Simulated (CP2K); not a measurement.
# CuCClO (Cu(CO)Cl): PM6

What is the energy change on altering one bond length of CuCClO (Cu(CO)Cl) at PM6? 

The results are computed with CP2K 2026.2.

4 further runs of the same task are left out: 2 that didn't finish, 2 set aside as unsound or not needed.

## 1. The structure to begin with

The species is CuCClO (4 atoms), meant as a singlet with charge 0. As SMILES, `[O+]#[C-]->[Cu][Cl]`. The shape comes from GFN2-xTB, which is rough for such elements, and wasn't checked as a minimum.

Bond lengths: Cu1–C2 1.758 Å, C2–O3 1.136 Å, Cu1–Cl4 2.002 Å. Angles: Cu1–C2–O3 178.9°, C2–Cu1–Cl4 179.5°.

## 2. Energy and gradient at PM6

The input, molecule.xyz:

```xyz
4

Cu    -0.008210     0.010130    -0.662260
C     -0.000200     0.003460     1.095690
O      0.021230    -0.014530     2.231060
Cl    -0.012820     0.000940    -2.664490
```

The input, run.py:

```python
import numpy as np
from ase.io import read
from ase.calculators.cp2k import CP2K

atoms = read("molecule.xyz")
atoms.set_cell([16.0, 16.0, 20.9])
atoms.center()
template = """
&FORCE_EVAL
  METHOD QS
  &DFT
    &QS
      METHOD PM6
      EPS_DEFAULT 1.0E-10
      &SE
        &COULOMB
          CUTOFF [angstrom] 50
          RC_RANGE [angstrom] 0
        &END COULOMB
        &EXCHANGE
          CUTOFF [angstrom] 50
          RC_RANGE [angstrom] 0
        &END EXCHANGE
      &END SE
    &END QS
    &POISSON
      PERIODIC NONE
      POISSON_SOLVER ANALYTIC
    &END POISSON
    ! SCF settings
    &SCF
      SCF_GUESS ATOMIC
      EPS_SCF 1.0E-07
      MAX_SCF 100
      ADDED_MOS 2
      &DIAGONALIZATION
        ALGORITHM STANDARD
      &END DIAGONALIZATION
      &MIXING
        METHOD DIRECT_P_MIXING
        ALPHA 0.4
      &END MIXING
      &SMEAR ON
        METHOD FERMI_DIRAC
        ELECTRONIC_TEMPERATURE [K] 300
      &END SMEAR
    &END SCF
    ! extra output
    &PRINT
      &MOMENTS
        PERIODIC F
        REFERENCE COM
        MAX_MOMENT 1
      &END MOMENTS
      &MO ON
        ENERGIES T
        OCCUPATION_NUMBERS T
        NDIGITS 6
        &EACH
          QS_SCF 0
        &END EACH
        ADD_LAST NUMERIC
      &END MO
      &HIRSHFELD OFF
      &END HIRSHFELD
    &END PRINT
  &END DFT
  ! structure
  &SUBSYS
  &END SUBSYS
&END FORCE_EVAL
"""
cp2k = CP2K(command="cp2k.psmp -s", label="calc", inp=template, basis_set=None, basis_set_file=None, potential_file=None, pseudo_potential=None, xc=None, cutoff=None, max_scf=None, charge=None, uks=False,
            force_eval_method=None, print_level="LOW", poisson_solver=None, stress_tensor=False)
atoms.calc = cp2k
print("E / eV:", round(atoms.get_potential_energy(), 6))
forces = atoms.get_forces()
print(np.array2string(forces, precision=5, suppress_small=True))
print("largest force / (eV/A): %.4f" % np.linalg.norm(forces, axis=1).max())
```

The run is started by

```sh
$ OMP_NUM_THREADS=1 python run.py
```

The log of the run:

```text
E / eV: -1327.210631
[[-0.02004  0.01642 -0.37912]
 [ 0.01959 -0.00651  1.14715]
 [ 0.00023 -0.00387  0.64406]
 [ 0.00022 -0.00604 -1.41208]]
largest force / (eV/A): 1.4121
```

calc.out, shortened:

```text
CP2K| version string:                                       CP2K version 2026.2
[...]
 GLOBAL| Method name                                                        CP2K
[...]
 GLOBAL| Run type                                                   ENERGY_FORCE
[...]
 *** WARNING in qs_kind_types.F:2264 :: Information provided in the input ***
 *** file regarding BASIS for KIND <Cu> will be ignored!                  ***
 *** WARNING in qs_kind_types.F:2264 :: Information provided in the input ***
 *** file regarding BASIS for KIND <C> will be ignored!                   ***
 *** WARNING in qs_kind_types.F:2264 :: Information provided in the input ***
 *** file regarding BASIS for KIND <O> will be ignored!                   ***
 *** WARNING in qs_kind_types.F:2264 :: Information provided in the input ***
 *** file regarding BASIS for KIND <Cl> will be ignored!                  ***
[...]
                             - Atoms:                                          4
[...]
                             - Spherical basis functions:                     26
[...]
 Number of electrons:                                                         28
[...]
     1 P_Mix/Diag. 0.40E+00    0.0     0.96038539       -45.7035583044 -4.57E+01
[...]
    17 DIIS/Diag.  0.13E-06    0.0     0.00000007       -48.7740953430 -1.71E-13
  *** SCF run converged in    17 steps ***
  Core-core repulsion energy [eV]:                           1505.58880101201544
  Core Hamiltonian energy [eV]:                             -2265.24011216749113
  Two-electron integral energy [eV]:                        -1135.11863895756642
  Electronic energy [eV]:                                   -2832.79943164627457
  Electronic entropic energy:                                  -0.00000000000000
  Fermi energy:                                                -0.05416812333019
  Total energy [eV]:                                        -1327.21063063425913
  Atomic reference energy [eV]:                              1326.58327080027334
  Heat of formation [kcal/mol]:                               -14.46726260568030
[...]
 SE_DIPOLE| Moment [Debye]         -0.01144877      -0.02523603      -6.38744232
 SE_DIPOLE| Derivative [a.u.]       0.00000000       0.00000000       0.00000000
 ENERGY| Total FORCE_EVAL ( QS ) energy [hartree]            -48.774095342985703
[...]
```

Wall time 0.85 s (1 thread of Arm Neoverse V1, shared host).

## 3. The distorted shape at the same level

The input, molecule.xyz:

```xyz
4

Cu    -0.005444     0.015644     0.539068
C      0.002566     0.008974     2.297018
O      0.023996    -0.009016     3.432388
Cl    -0.012820     0.000940    -2.664490
```

The input, calc.py:

```python
import numpy as np
from ase.io import read
from ase.calculators.cp2k import CP2K

atoms = read("molecule.xyz")
atoms.set_cell([16.0, 16.0, 22.1])
atoms.center()
template = """
&FORCE_EVAL
    METHOD Quickstep
    &DFT
        &QS
            METHOD PM6
            EPS_DEFAULT 1.0E-10
            &SE
                &COULOMB
                    CUTOFF [angstrom] 50
                    RC_RANGE [angstrom] 0
                &END COULOMB
                &EXCHANGE
                    CUTOFF [angstrom] 50
                    RC_RANGE [angstrom] 0
                &END EXCHANGE
            &END SE
        &END QS
        &POISSON
            PERIODIC NONE
            POISSON_SOLVER ANALYTIC
        &END POISSON
        &SCF
            SCF_GUESS ATOMIC
            EPS_SCF 1.0E-07
            MAX_SCF 100
            ADDED_MOS 2
            &DIAGONALIZATION
                ALGORITHM STANDARD
            &END DIAGONALIZATION
            &MIXING
                METHOD DIRECT_P_MIXING
                ALPHA 0.4
            &END MIXING
            &SMEAR ON
                METHOD FERMI_DIRAC
                ELECTRONIC_TEMPERATURE [K] 300
            &END SMEAR
        &END SCF
        &PRINT
            &MOMENTS
                PERIODIC F
                REFERENCE COM
                MAX_MOMENT 1
            &END MOMENTS
            &MO ON
                ENERGIES T
                OCCUPATION_NUMBERS T
                NDIGITS 6
                &EACH
                    QS_SCF 0
                &END EACH
                ADD_LAST NUMERIC
            &END MO
            &HIRSHFELD OFF
            &END HIRSHFELD
        &END PRINT
    &END DFT
    &SUBSYS
    &END SUBSYS
&END FORCE_EVAL
"""
calculator = CP2K(command="cp2k.psmp -s", label="job", inp=template, basis_set=None, basis_set_file=None, potential_file=None, pseudo_potential=None, xc=None, cutoff=None, max_scf=None, charge=None, uks=False,
            force_eval_method=None, print_level="LOW", poisson_solver=None, stress_tensor=False)
atoms.calc = calculator
e = atoms.get_potential_energy()
f = atoms.get_forces()
print(f"energy = {e:.6f} eV")
print("forces (eV/angstrom):")
for s, v in zip(atoms.get_chemical_symbols(), f):
    print(f"{s:2s} {v[0]:10.5f} {v[1]:10.5f} {v[2]:10.5f}")
```

The run is started by

```sh
$ OMP_NUM_THREADS=1 python calc.py
```

The log of the run:

```text
energy = -1324.762150 eV
forces (eV/angstrom):
Cu   -0.01977    0.00307   -3.01753
C     0.02739   -0.02174    0.97726
O    -0.01267    0.00998    0.06832
Cl    0.00505    0.00869    1.97195
```

job.out, shortened:

```text
CP2K| version string:                                       CP2K version 2026.2
[...]
 GLOBAL| Method name                                                        CP2K
[...]
 GLOBAL| Run type                                                   ENERGY_FORCE
[...]
 *** WARNING in qs_kind_types.F:2264 :: Information provided in the input ***
 *** file regarding BASIS for KIND <Cu> will be ignored!                  ***
 *** WARNING in qs_kind_types.F:2264 :: Information provided in the input ***
 *** file regarding BASIS for KIND <C> will be ignored!                   ***
 *** WARNING in qs_kind_types.F:2264 :: Information provided in the input ***
 *** file regarding BASIS for KIND <O> will be ignored!                   ***
 *** WARNING in qs_kind_types.F:2264 :: Information provided in the input ***
 *** file regarding BASIS for KIND <Cl> will be ignored!                  ***
[...]
                             - Atoms:                                          4
[...]
                             - Spherical basis functions:                     26
[...]
 Number of electrons:                                                         28
[...]
     1 P_Mix/Diag. 0.40E+00    0.0     0.98041582       -45.7736370110 -4.58E+01
[...]
    18 DIIS/Diag.  0.60E-07    0.0     0.00000006       -48.6841153477 -3.55E-14
  *** SCF run converged in    18 steps ***
  Core-core repulsion energy [eV]:                           1318.62104406122648
  Core Hamiltonian energy [eV]:                             -2255.02829145580881
  Two-electron integral energy [eV]:                         -776.70980609931541
  Electronic energy [eV]:                                   -2643.38319450546624
  Electronic entropic energy:                                  -0.00000000000000
  Fermi energy:                                                -0.11686085270630
  Total energy [eV]:                                        -1324.76215044423998
  Atomic reference energy [eV]:                              1326.58327080027334
  Heat of formation [kcal/mol]:                                41.99603640529123
[...]
 SE_DIPOLE| Moment [Debye]         -0.04123299      -0.05270844     -15.57296067
 SE_DIPOLE| Derivative [a.u.]       0.00000000       0.00000000       0.00000000
 ENERGY| Total FORCE_EVAL ( QS ) energy [hartree]            -48.684115347740857
[...]
```

It took 0.87 s on 1 thread of Arm Neoverse V1, shared host.

## 4. Summary of results

At PM6:

```
                                                           quantity           value
                                          first shape: total energy    -48.77410 Eh
                                         first shape: dipole moment          6.39 D
                                           first shape: HOMO energy        -9.62 eV
                                           first shape: LUMO energy        -0.56 eV
                                         first shape: HOMO–LUMO gap         9.06 eV
                                     first shape: heat of formation  -14.5 kcal/mol
                                      distorted shape: total energy    -48.68412 Eh
                                     distorted shape: dipole moment         15.57 D
                                       distorted shape: HOMO energy        -8.05 eV
                                       distorted shape: LUMO energy        -2.27 eV
                                     distorted shape: HOMO–LUMO gap         5.78 eV
                                 distorted shape: heat of formation   42.0 kcal/mol
energy change with the Cu1–Cl4 bond stretched from 2.002 to 3.204 Å        2.448 eV
```

**Reading.** With the Cu1–Cl4 bond stretched from 2.002 to 3.204 Å the energy rises by 2.45 eV (56 kcal/mol). The first shape isn't relaxed at this level, so the change isn't measured from a minimum. A restricted reference can't describe the breaking bond well at this length.
